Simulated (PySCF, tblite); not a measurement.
# C3H8Ge2O2S: geometry, infrared bands and NMR shifts

Aim: predict the infrared bands and NMR shifts of C3H8Ge2O2S (`O=[C](O)[Ge@H]1[CH2][GeH2][CH2][S]1`).

Programs: tblite 0.8.0 and PySCF 2.14.0, with density-fitted response routines of our own. Each step states its level of theory. These are calculated values for one molecule in the gas phase, unless marked as measured. Atoms are numbered from 0 throughout.

**1. The starting structure**

16 atoms, charge 0, multiplicity 1; geometry from: force field or distance geometry start.

Bonds of the start (Å): O0–C1 1.28, C1–O2 1.42, C1–Ge3 1.91, Ge3–C4 1.92, C4–Ge5 1.93, Ge5–C6 1.92, C6–S7 1.82, S7–Ge3 2.24, O2–H8 1.02, Ge3–H9 1.53, C4–H10 1.11, C4–H11 1.12, Ge5–H12 1.54, Ge5–H13 1.53, C6–H14 1.09, C6–H15 1.13.

**2. Geometry optimisation with GFN2-xTB**

Job settings and geometry (Å):

```
{"job": {"kind": "relax", "xc": "GFN2-xTB", "basis": "xTB"}, "charge": 0, "multiplicity": 1}
O      2.132200    -1.295800    -0.159300
C      2.207300    -0.038500     0.058400
O      3.493700     0.557700     0.069700
Ge     0.669000     1.045000     0.401900
C     -0.521400     0.854300    -1.088300
Ge    -1.989900    -0.243600    -0.478000
C     -1.379500    -1.200300     1.073800
S     -0.516900     0.081600     2.041100
H      4.249100    -0.104800    -0.125600
H      1.026200     2.495200     0.743100
H     -0.853300     1.845000    -1.475900
H     -0.018200     0.298700    -1.917700
H     -2.305600    -1.255500    -1.599900
H     -3.252000     0.546700    -0.141700
H     -0.687500    -1.976300     0.736300
H     -2.260700    -1.600300     1.653200
```

On the command line:

```console
$ OMP_NUM_THREADS=1 python probes_run.py task.json out
```

The driver reads the jobs from task.json and runs them one after another.

What it wrote:

```text
step      E/eV     max force
  0    -699.42602    6.080
  1    -699.86623    5.404
  2    -700.06087    1.264
  3    -700.09543    0.519
  4    -700.14870    0.754
  5    -700.16480    0.493
  6    -700.18229    0.270
  7    -700.19060    0.269
  8    -700.19929    0.300
  9    -700.20562    0.200
 10    -700.21175    0.229
 11    -700.21657    0.192
 12    -700.21984    0.124
 13    -700.22184    0.109
 14    -700.22345    0.088
 15    -700.22492    0.117
 16    -700.22628    0.102
 17    -700.22749    0.095
 18    -700.22861    0.077
 19    -700.22972    0.104
 20    -700.23094    0.105
 21    -700.23216    0.094
 22    -700.23318    0.080
 23    -700.23399    0.077
 24    -700.23471    0.081
 25    -700.23541    0.085
 26    -700.23606    0.071
 27    -700.23655    0.061
 28    -700.23690    0.060
 29    -700.23723    0.055
 30    -700.23760    0.048
 31    -700.23795    0.053
 32    -700.23830    0.045
 33    -700.23868    0.052
 34    -700.23917    0.060
 35    -700.23982    0.067
 36    -700.24049    0.078
 37    -700.24098    0.061
 38    -700.24125    0.042
 39    -700.24145    0.035
 40    -700.24169    0.044
 41    -700.24203    0.064
 42    -700.24244    0.066
 43    -700.24284    0.042
 44    -700.24317    0.041
 45    -700.24352    0.048
 46    -700.24400    0.085
 47    -700.24468    0.105
 48    -700.24542    0.086
 49    -700.24596    0.047
 50    -700.24627    0.039
 51    -700.24652    0.048
 52    -700.24682    0.060
 53    -700.24715    0.061
 54    -700.24743    0.036
 55    -700.24764    0.033
 56    -700.24781    0.042
 57    -700.24809    0.049
 58    -700.24833    0.038
 59    -700.24850    0.028
 60    -700.24861    0.024
 61    -700.24875    0.032
 62    -700.24893    0.040
 63    -700.24911    0.033
 64    -700.24921    0.024
 65    -700.24927    0.022
 66    -700.24934    0.027
 67    -700.24946    0.040
 68    -700.24968    0.047
 69    -700.24994    0.041
 70    -700.25016    0.046
 71    -700.25036    0.041
 72    -700.25058    0.039
 73    -700.25082    0.042
 74    -700.25102    0.075
 75    -700.25120    0.056
 76    -700.25138    0.056
 77    -700.25171    0.081
 78    -700.25193    0.044
 79    -700.25221    0.043
 80    -700.25237    0.029
 81    -700.25244    0.025
 82    -700.25250    0.026
 83    -700.25258    0.030
 84    -700.25267    0.028
 85    -700.25274    0.018
 86    -700.25277    0.011
 87    -700.25278    0.010
 88    -700.25280    0.014
 89    -700.25283    0.020
 90    -700.25287    0.019
 91    -700.25289    0.010
 92    -700.25290    0.006
```

The steps of the relaxation: (not every step is listed)

| step | energy from step 0 (eV) | largest force (eV/Å) |
| --- | --- | --- |
| 0 | 0.0000 | 6.0803 |
| 1 | -0.4402 | 5.4041 |
| 2 | -0.6349 | 1.2639 |
| 3 | -0.6694 | 0.5186 |
| 4 | -0.7227 | 0.7535 |
| 5 | -0.7388 | 0.4931 |
| 6 | -0.7563 | 0.2700 |
| 7 | -0.7646 | 0.2686 |
| 8 | -0.7733 | 0.2997 |
| 15 | -0.7989 | 0.1173 |
| 22 | -0.8072 | 0.0797 |
| 29 | -0.8112 | 0.0550 |
| 36 | -0.8145 | 0.0779 |
| 43 | -0.8168 | 0.0420 |
| 50 | -0.8202 | 0.0391 |
| 57 | -0.8221 | 0.0493 |
| 64 | -0.8232 | 0.0239 |
| 71 | -0.8243 | 0.0415 |
| 78 | -0.8259 | 0.0441 |
| 85 | -0.8267 | 0.0180 |
| 87 | -0.8268 | 0.0103 |
| 88 | -0.8268 | 0.0145 |
| 89 | -0.8268 | 0.0199 |
| 90 | -0.8269 | 0.0194 |
| 91 | -0.8269 | 0.0105 |
| 92 | -0.8269 | 0.0062 |

Distances of close pairs at the start and the end, largest changes first:

| bond | before (Å) | after (Å) | change (Å) |
| --- | --- | --- | --- |
| C1–Ge3 | 1.913 | 2.009 | +0.097 |
| C1–O2 | 1.418 | 1.328 | -0.090 |
| Ge3–C4 | 1.917 | 1.999 | +0.082 |
| O0–C1 | 1.278 | 1.199 | -0.079 |
| Ge5–C6 | 1.922 | 1.983 | +0.060 |
| O2–H8 | 1.024 | 0.975 | -0.048 |
| C4–Ge5 | 1.932 | 1.979 | +0.046 |
| Ge5–H12 | 1.543 | 1.504 | -0.040 |

The final coordinates are the input of the step that follows.

**3. Infrared spectrum with GFN2-xTB**

Job settings and geometry (Å):

```
{"job": {"kind": "ir", "xc": "GFN2-xTB", "basis": "xTB"}, "charge": 0, "multiplicity": 1}
O      2.325628    -1.135835    -0.735687
C      2.326201    -0.114389    -0.107787
O      3.415858     0.444602     0.404884
Ge     0.707670     0.983910     0.352286
C     -0.598891     0.872821    -1.156170
Ge    -2.060825    -0.322258    -0.565255
C     -1.395034    -1.106193     1.130016
S     -0.378965     0.095098     2.071264
H      4.213826    -0.084423     0.217979
H      1.170731     2.376492     0.751641
H     -0.967287     1.864534    -1.408525
H     -0.092881     0.463907    -2.028257
H     -2.365036    -1.407370    -1.560511
H     -3.322280     0.458916    -0.318009
H     -0.784212    -1.988961     0.941291
H     -2.202101    -1.391907     1.801879
```

What it wrote:

```text
mode    cm-1     km/mol
  1      -8.2      0.62
  2      29.2      2.69
  3      56.5      0.46
  4      88.2      3.35
  5     110.8      3.09
  6     177.6      1.53
  7     227.4      5.66
  8     259.2     13.70
  9     323.7     25.16
 10     382.8     16.20
 11     401.6     27.39
 12     449.7     24.67
 13     509.4      0.43
 14     516.3     25.15
 15     547.9     61.02
 16     581.9     35.95
 17     598.9    212.65
 18     614.7     39.67
 19     650.5     25.34
 20     653.7    245.09
 21     688.5    126.59
 22     700.9    161.83
 23     704.8     88.75
 24     744.9     45.88
 25     815.1    201.84
 26     953.0      0.41
 27    1032.3     39.55
 28    1043.0     32.27
 29    1113.0    223.82
 30    1139.5      2.23
 31    1197.9     55.82
 32    1399.1      1.10
 33    1418.6      2.38
 34    1770.3    386.98
 35    1850.5    405.59
 36    1946.8    295.46
 37    2017.1    468.00
 38    2956.6      9.25
 39    2981.1      8.18
 40    2983.6      9.37
 41    2991.4      7.28
 42    3334.7     11.20
```

The strongest bands and the atoms that carry them (share of the mass-weighted mode):

| cm⁻¹ | km/mol | atoms |
| --- | --- | --- |
| 599 | 212.7 | H9 49 %, C1 14 %, O0 10 % |
| 654 | 245.1 | H12 49 %, C4 14 % |
| 815 | 201.8 | H13 49 %, H12 47 % |
| 1113 | 223.8 | O2 47 %, C1 24 %, H8 19 % |
| 1770 | 387.0 | C1 60 %, O0 38 % |
| 1850 | 405.6 | H9 98 % |
| 1947 | 295.5 | H12 50 %, H13 49 % |
| 2017 | 468.0 | H13 50 %, H12 49 % |

**4. Shielding tensors: PBE0/pcSseg-1**

Same as in step 3 but for these lines:

```diff
@@ -1,2 +1,2 @@
-{"job": {"kind": "ir", "xc": "GFN2-xTB", "basis": "xTB"}, "charge": 0, "multiplicity": 1}
+{"job": {"kind": "nmr", "xc": "PBE0", "basis": "pcSseg-1"}, "charge": 0, "multiplicity": 1}
 O      2.325628    -1.135835    -0.735687
```

With the program's defaults for keys left out, this is: GIAO PBE0/pcSseg-1 NMR shielding, non-relativistic, gas phase.

What it wrote:

```text
coarse grid: 66824 points
cycle   1  E = -4820.1320693895  dE = -2.672e-01  |g| = 1.509e+00  |ddm| = 4.003e+00
cycle   2  E = -4819.6646374436  dE =  4.674e-01  |g| = 2.134e+00  |ddm| = 2.051e+00
cycle   3  E = -4820.3260443848  dE = -6.614e-01  |g| = 5.442e-01  |ddm| = 1.584e+00
cycle   4  E = -4820.3774388226  dE = -5.139e-02  |g| = 1.413e-01  |ddm| = 3.664e-01
cycle   5  E = -4820.3802364496  dE = -2.798e-03  |g| = 4.431e-02  |ddm| = 9.927e-02
cycle   6  E = -4820.3805907748  dE = -3.543e-04  |g| = 1.008e-02  |ddm| = 3.392e-02
cycle   7  E = -4820.3806051356  dE = -1.436e-05  |g| = 2.158e-03  |ddm| = 7.838e-03
cycle   8  E = -4820.3806060855  dE = -9.499e-07  |g| = 6.594e-04  |ddm| = 2.571e-03
final grid: 136840 points
cycle   9  E = -4820.3805943289  dE =  9.957e-09  |g| = 1.042e-03  |ddm| = 2.925e-03
cycle  10  E = -4820.3805938088  dE =  5.200e-07  |g| = 1.899e-03  |ddm| = 2.245e-03
cycle  11  E = -4820.3805945726  dE = -7.638e-07  |g| = 2.519e-04  |ddm| = 1.351e-03
cycle  12  E = -4820.3805945856  dE = -1.302e-08  |g| = 2.825e-05  |ddm| = 1.929e-04
cycle  13  E = -4820.3805945858  dE = -1.510e-10  |g| = 6.031e-06  |ddm| = 3.333e-05
converged SCF energy = -4820.3805945858

GIAO shielding tensors (ppm)
atom      isotropic    diamagn.    paramagn.     s11        s22        s33       span
  0 O     -139.825     403.918    -543.743   -430.510   -223.541    234.576    665.087
  1 C        3.733     256.882    -253.150    -97.587     35.114     73.671    171.258
  2 O      104.883     390.518    -285.635    -58.847    139.614    233.882    292.729
  3 Ge    1336.142    2755.079   -1418.938   1159.649   1382.851   1465.925    306.275
  4 C      191.705     253.810     -62.105    173.884    195.499    205.732     31.848
  5 Ge    1433.409    2753.446   -1320.036   1243.181   1485.725   1571.322    328.141
  6 C      167.861     253.207     -85.346    137.153    172.593    193.838     56.685
  7 S      632.097    1057.051    -424.954    496.139    639.388    760.764    264.625
  8 H       25.155      28.501      -3.347     18.038     22.695     34.730     16.691
  9 H       25.799      28.284      -2.484     18.928     20.109     38.360     19.432
 10 H       31.087      29.895       1.191     23.878     27.796     41.585     17.707
 11 H       31.019      31.215      -0.196     24.262     28.001     40.794     16.532
 12 H       27.123      28.567      -1.444     20.091     21.081     40.196     20.105
 13 H       27.733      28.663      -0.930     20.677     21.764     40.757     20.080
 14 H       29.298      31.384      -2.086     22.412     27.154     38.327     15.915
 15 H       29.318      29.525      -0.207     21.897     27.162     38.895     16.998
```

Wall time 63 s (1 thread of Arm Neoverse V1, shared host); peak memory 1 GiB.

Shifts follow as δ = σ(reference) − σ, with reference shieldings (ppm) from runs at the same level and on the same kind of geometry: ¹H TMS 31.72, ¹³C TMS 186.9, ¹⁷O H2O 336.1, ³³S CS2 504, ⁷³Ge GeMe4 1331. The references are single molecules in the gas phase, so shifts against H2O, NH3, PH3, H3PO4 or CFCl3 are not on the usual liquid scales and can be off by tens of ppm.

| atoms | environment | σ (ppm) | δ (ppm) |
| --- | --- | --- | --- |
| C1 | carbonyl carbon | 3.7 | 183.2 |
| C6 | sp3 CH2 bonded to Ge and S | 167.9 | 19.1 |
| C4 | sp3 CH2 bonded to 2 Ge | 191.7 | -4.8 |
| H8 | hydrogen on an acid hydroxyl oxygen | 25.15 | 6.56 |
| H9 | hydrogen on a germanium bonded to 2 C, S, in a 5-membered ring | 25.80 | 5.92 |
| H12 | hydrogen on a germanium bonded to 2 C, in a 5-membered ring | 27.12 | 4.59 |
| H13 | hydrogen on a germanium bonded to 2 C, in a 5-membered ring | 27.73 | 3.98 |
| H14 | hydrogen on an sp3 CH2 bonded to Ge and S | 29.30 | 2.42 |
| H15 | hydrogen on an sp3 CH2 bonded to Ge and S | 29.32 | 2.40 |
| H11 | hydrogen on an sp3 CH2 bonded to 2 Ge | 31.02 | 0.70 |
| H10 | hydrogen on an sp3 CH2 bonded to 2 Ge | 31.09 | 0.63 |
| O0 | carbonyl oxygen | -139.8 | 475.9 |
| O2 | acid hydroxyl oxygen | 104.9 | 231.2 |
| Ge3 | germanium bonded to 2 C, S, H, in a 5-membered ring | 1336 | -5 |
| Ge5 | germanium bonded to 2 C, 2 H, in a 5-membered ring | 1433 | -102 |
| S7 | sulfur bonded to C, Ge, in a 5-membered ring | 632 | -128 |

Charges from the same density, by scheme (e):

| atoms | Mulliken | IAO | Hirshfeld | ESP fit |
| --- | --- | --- | --- | --- |
| O0 | -0.40 | -0.45 | -0.27 | -0.48 |
| C1 | 0.21 | 0.31 | 0.12 | 0.54 |
| O2 | -0.35 | -0.47 | -0.17 | -0.59 |
| Ge3 | 0.58 | 0.65 | 0.33 | 0.35 |
| C4 | -0.73 | -0.75 | -0.23 | -0.46 |
| Ge5 | 0.48 | 0.64 | 0.34 | 0.38 |
| C6 | -0.57 | -0.59 | -0.16 | -0.41 |
| S7 | -0.18 | -0.15 | -0.10 | -0.24 |

Mayer bond orders: O0–C1 1.90, C1–O2 1.11, C1–Ge3 0.70, Ge3–C4 0.95, C4–Ge5 0.92, Ge5–C6 0.89, C6–S7 0.96, S7–Ge3 1.06.

Ring of atoms Ge3, C4, Ge5, C6, S7: NICS(0) -6.7, NICS(1) -4.3, NICS(1)zz -2.2 ppm (means of both faces).

**5. Summary of results**

```
                                 quantity                                               value
strongest single infrared mode (GFN2-xTB)                               2017 cm⁻¹, 468 km/mol
             zero-point energy (GFN2-xTB)                                       61.4 kcal/mol
   ¹³C shifts against TMS (PBE0/pcSseg-1)                               183.2, 19.1, -4.8 ppm
    ¹H shifts against TMS (PBE0/pcSseg-1)  6.56, 5.92, 4.59, 3.98, 2.42, 2.40, 0.70, 0.63 ppm
   ¹⁷O shifts against H2O (PBE0/pcSseg-1)                                    475.9, 231.2 ppm
⁷³Ge shifts against GeMe4 (PBE0/pcSseg-1)                                        -5, -102 ppm
   ³³S shifts against CS2 (PBE0/pcSseg-1)                                            -128 ppm
```

The optimisation took 92 steps and gained 0.827 eV; among the close pairs (by a distance rule), C1–Ge3 changed most, from 1.913 to 2.009 Å. The lowest mode is slightly imaginary (8i cm⁻¹), a soft motion within the noise of the Hessian, so the minimum is not strictly shown. The strongest single mode, at 2017 cm⁻¹, moves mainly H13 and H12. Unscaled tight-binding wavenumbers are off by several per cent, some by more. Its intensities can rank the bands wrongly. At PBE0/pcSseg-1: The widest tensor belongs to O0: span 665 ppm, with a paramagnetic part of -544 ppm. Spin-orbit coupling is left out, which matters for shieldings and couplings at and beside the heavy atoms.
